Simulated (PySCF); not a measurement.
# C3H10N2Si2: runs on many settings, part 3 of 3

PySCF 2.14.0. Atoms count from 0. Earlier steps stand in the parts before.

### Step 6. NMR shieldings: OLYP/pcseg-1

Job settings and geometry (Å):

```
{"job": {"kind": "nmr", "xc": "OLYP", "basis": "pcseg-1", "pop": false, "scf": {"damp": 0.3, "aux": "def2-qzvpp-jkfit"}}, "charge": 0, "multiplicity": 1}
C      1.622401    -0.278843    -1.428892
C      2.147717    -0.144542    -0.026643
C      0.929096     0.626196    -0.457495
N     -0.349019     0.304333     0.040968
Si    -1.524712     1.271474     0.894279
N     -2.372786    -0.240623     1.003260
Si    -1.192550    -1.216220     0.175636
H      2.190033     0.158048    -2.236914
H      1.122714    -1.199750    -1.686511
H      1.993898    -0.975457     0.643691
H      3.075145     0.386239     0.127563
H      1.056856     1.694946    -0.600460
H     -2.157618     2.283901     0.051785
H     -1.072096     1.801746     2.178682
H     -3.269517    -0.471971     1.385422
H     -0.562204    -2.223886     1.027979
H     -1.644354    -1.763563    -1.102259
```

With the program's defaults for keys left out, this is: GIAO OLYP/pcseg-1 NMR shielding, non-relativistic, gas phase.

What it wrote:

```text
damping 0.30 in the first 6 cycles
final grid: 133184 points
cycle   1  E = -808.5319377410  dE =  8.717e-01  |g| = 7.281e-01  |ddm| = 4.363e+00
cycle   2  E = -808.5420335272  dE = -1.010e-02  |g| = 7.150e-01  |ddm| = 1.591e+00
cycle   3  E = -808.5322539211  dE =  9.780e-03  |g| = 7.559e-01  |ddm| = 1.543e+00
cycle   4  E = -808.4963106172  dE =  3.594e-02  |g| = 8.380e-01  |ddm| = 1.766e+00
cycle   5  E = -808.4655822149  dE =  3.073e-02  |g| = 9.349e-01  |ddm| = 1.931e+00
cycle   6  E = -807.5091695843  dE =  9.564e-01  |g| = 2.091e+00  |ddm| = 4.349e+00
cycle   7  E = -804.9581335572  dE =  2.551e+00  |g| = 3.935e+00  |ddm| = 6.251e+00
cycle   8  E = -808.6185609435  dE = -3.660e+00  |g| = 4.267e-01  |ddm| = 3.560e+00
cycle   9  E = -808.6285442286  dE = -9.983e-03  |g| = 3.788e-01  |ddm| = 7.024e-01
cycle  10  E = -808.6619479832  dE = -3.340e-02  |g| = 5.417e-02  |ddm| = 4.235e-01
cycle  11  E = -808.6624328244  dE = -4.848e-04  |g| = 3.030e-02  |ddm| = 8.125e-02
cycle  12  E = -808.6626462637  dE = -2.134e-04  |g| = 4.907e-03  |ddm| = 3.362e-02
cycle  13  E = -808.6626523728  dE = -6.109e-06  |g| = 1.118e-03  |ddm| = 7.719e-03
cycle  14  E = -808.6626527273  dE = -3.544e-07  |g| = 2.753e-04  |ddm| = 2.163e-03
cycle  15  E = -808.6626527440  dE = -1.680e-08  |g| = 1.153e-04  |ddm| = 4.690e-04
cycle  16  E = -808.6626527475  dE = -3.407e-09  |g| = 1.529e-05  |ddm| = 1.450e-04
cycle  17  E = -808.6626527475  dE = -5.093e-11  |g| = 5.120e-06  |ddm| = 2.798e-05
converged SCF energy = -808.6626527475

GIAO shielding tensors (ppm)
atom      isotropic    diamagn.    paramagn.     s11        s22        s33       span
  0 C      181.845     253.396     -71.551    151.839    178.037    215.658     63.819
  1 C      181.467     252.402     -70.935    151.294    176.521    216.585     65.291
  2 C      159.590     237.412     -77.823    120.035    144.351    214.383     94.348
  3 N      226.417     325.293     -98.876    155.648    238.749    284.855    129.207
  4 Si     359.214     880.923    -521.710    338.475    339.874    399.293     60.818
  5 N      260.132     319.952     -59.820    217.057    271.110    292.228     75.171
  6 Si     362.337     880.806    -518.470    336.287    349.076    401.647     65.361
  7 H       31.286      30.640       0.646     25.570     27.338     40.951     15.381
  8 H       31.786      32.649      -0.862     26.460     30.516     38.382     11.922
  9 H       31.707      32.339      -0.631     26.273     30.478     38.371     12.098
 10 H       31.430      30.861       0.569     25.778     27.536     40.976     15.198
 11 H       29.785      30.642      -0.857     22.683     29.074     37.597     14.914
 12 H       25.909      30.125      -4.215     22.882     23.384     31.463      8.581
 13 H       25.881      30.305      -4.423     22.839     23.516     31.289      8.450
 14 H       32.521      31.880       0.641     25.130     26.583     45.849     20.719
 15 H       26.117      30.662      -4.545     22.632     24.608     31.112      8.481
 16 H       26.075      30.467      -4.392     22.633     24.180     31.410      8.777
```

Wall time 35 s (1 thread of Arm Neoverse V1, shared host); peak memory 0.73 GiB.

The references, computed at this level on geometries of the same kind, shield at (ppm): ¹H TMS 31.90, ¹³C TMS 191.8, ²⁹Si TMS 322.7, ¹⁵N NH3 268.3. Their shielding less the atom's gives the shift. The references are single molecules in the gas phase, so shifts against H2O, NH3, PH3, H3PO4 or CFCl3 are not on the usual liquid scales and can be off by tens of ppm. Atoms listed in one row are averaged.

```
             atoms                                                  environment  σ (ppm)  δ (ppm)
                C2                                   three-membered-ring carbon    159.6     32.3
            C0, C1                                   three-membered-ring carbon    181.7     10.2
H12, H13, H15, H16    hydrogen on a silicon bonded to 2 N, in a 4-membered ring    26.00     5.91
               H11                     hydrogen on a three-membered-ring carbon    29.79     2.12
           H7, H10                     hydrogen on a three-membered-ring carbon    31.36     0.54
            H8, H9                     hydrogen on a three-membered-ring carbon    31.75     0.15
               H14  hydrogen on a nitrogen bonded to 2 Si, in a 4-membered ring    32.52    -0.62
                N3             nitrogen bonded to C, 2 Si, in a 4-membered ring    226.4     41.9
                N5             nitrogen bonded to 2 Si, H, in a 4-membered ring    260.1      8.2
          Si4, Si6             silicon bonded to 2 N, 2 H, in a 4-membered ring    360.8    -38.1
```

Ring of atoms C0, C1, C2: NICS(0) -39.8, NICS(1) -7.9, NICS(1)zz -20.4 ppm (means of both faces). The ring holds saturated atoms, so no π current runs round it: these values come from its σ bonds, any local π bonds and neighbouring rings, and say nothing of aromaticity.

The two faces differ (NICS(1)zz -17.9 and -22.9 ppm, in the same order).

In rings of three or four atoms NICS is ruled by the nearby σ bonds, so it says little on aromaticity.

Ring of atoms N3, Si4, N5, Si6: NICS(0) -8.7, NICS(1) -1.8, NICS(1)zz 0.4 ppm (means of both faces). The ring holds saturated atoms, so no π current runs round it: these values come from its σ bonds, any local π bonds and neighbouring rings, and say nothing of aromaticity.

### Step 7. Comparing the runs: spin-spin couplings

Couplings (Hz), each a mean over the pairs like the one named, with basis size and wall time:

```
              run  Si4–H12  C2–H11  C0–H8  C0–H7  N5–H14  C0–C2  C0–C1  functions     time
      PBE0/6-31G*   -194.3   169.9  166.7  165.7   -78.2   27.6   20.2        126     42 s
   PBE0/def2-SVPD   -184.2   209.4  195.8  203.3   -99.3   43.0   33.5        228     89 s
HSE06/aug-cc-pVDZ   -189.1   160.1  150.1  148.7   -90.5   49.1   40.2        259  4.1 min
```

### Step 8. Results

The summary covers parts 1 to 3.

| quantity | value |
| --- | --- |
| lowest singlet (OLYP/def2-SVPD) | 3.66 eV (339 nm), f = 0.005 |
| brightest single state of those computed | state 22, 6.93 eV, f = 0.026 |
| lowest triplet | 3.55 eV |
| largest coupling of the table (PBE0/6-31G*) | ¹J(Si,H) Si4–H12, -194.3 Hz (mean over like pairs) |
| ¹³C shifts against TMS (OLYP/pcseg-1, means over atoms taken as alike) | 32.3, 10.2 ppm |
| ¹H shifts against TMS (OLYP/pcseg-1, means over atoms taken as alike) | 5.91, 2.12, 0.54, 0.15, -0.62 ppm |
| ¹⁵N shifts against NH3 (OLYP/pcseg-1) | 41.9, 8.2 ppm |
| ²⁹Si shifts against TMS (OLYP/pcseg-1, means over atoms taken as alike) | -38.1 ppm |
| range of J(Si4,H12), mean over like pairs | -194.3 to -184.2 Hz |

In words: Single values in the summary come from the first sound run of each kind (OLYP/def2-SVPD; PBE0/6-31G*; OLYP/pcseg-1), which need not be the best level. The first singlet state (HOMO→LUMO 1.00) lies at 3.66 eV and is weak; of the 25 states computed, the strongest absorption comes from state 22 at 6.93 eV. The lowest triplet lies 0.11 eV below the lowest singlet. At OLYP/def2-SVPD, states above −ε(HOMO) (4.72 eV) lie where TDDFT describes them poorly and they hang on the basis; the brightest is among them. The lowest singlet moves an electron between orbitals on different atoms, a charge-transfer state, which OLYP without long-range exact exchange places too low; its energy and rank are unsure. In the run at PBE0/6-31G*, the largest coupling of the table is Si4–H12 (mean over like pairs), -194.3 Hz, of which the Fermi-contact term gives -194.6 Hz. Couplings across rotatable bonds belong to this one conformer; where others are populated, the observed values are averages. At OLYP/pcseg-1: The largest span, 129 ppm, is at N3, where the paramagnetic term is -99 ppm. The coupling Si4–H12, as a mean over pairs of its kind, runs from -194.3 Hz (PBE0/6-31G*) to -184.2 Hz (PBE0/def2-SVPD). Couplings from bases without tight functions are rough.
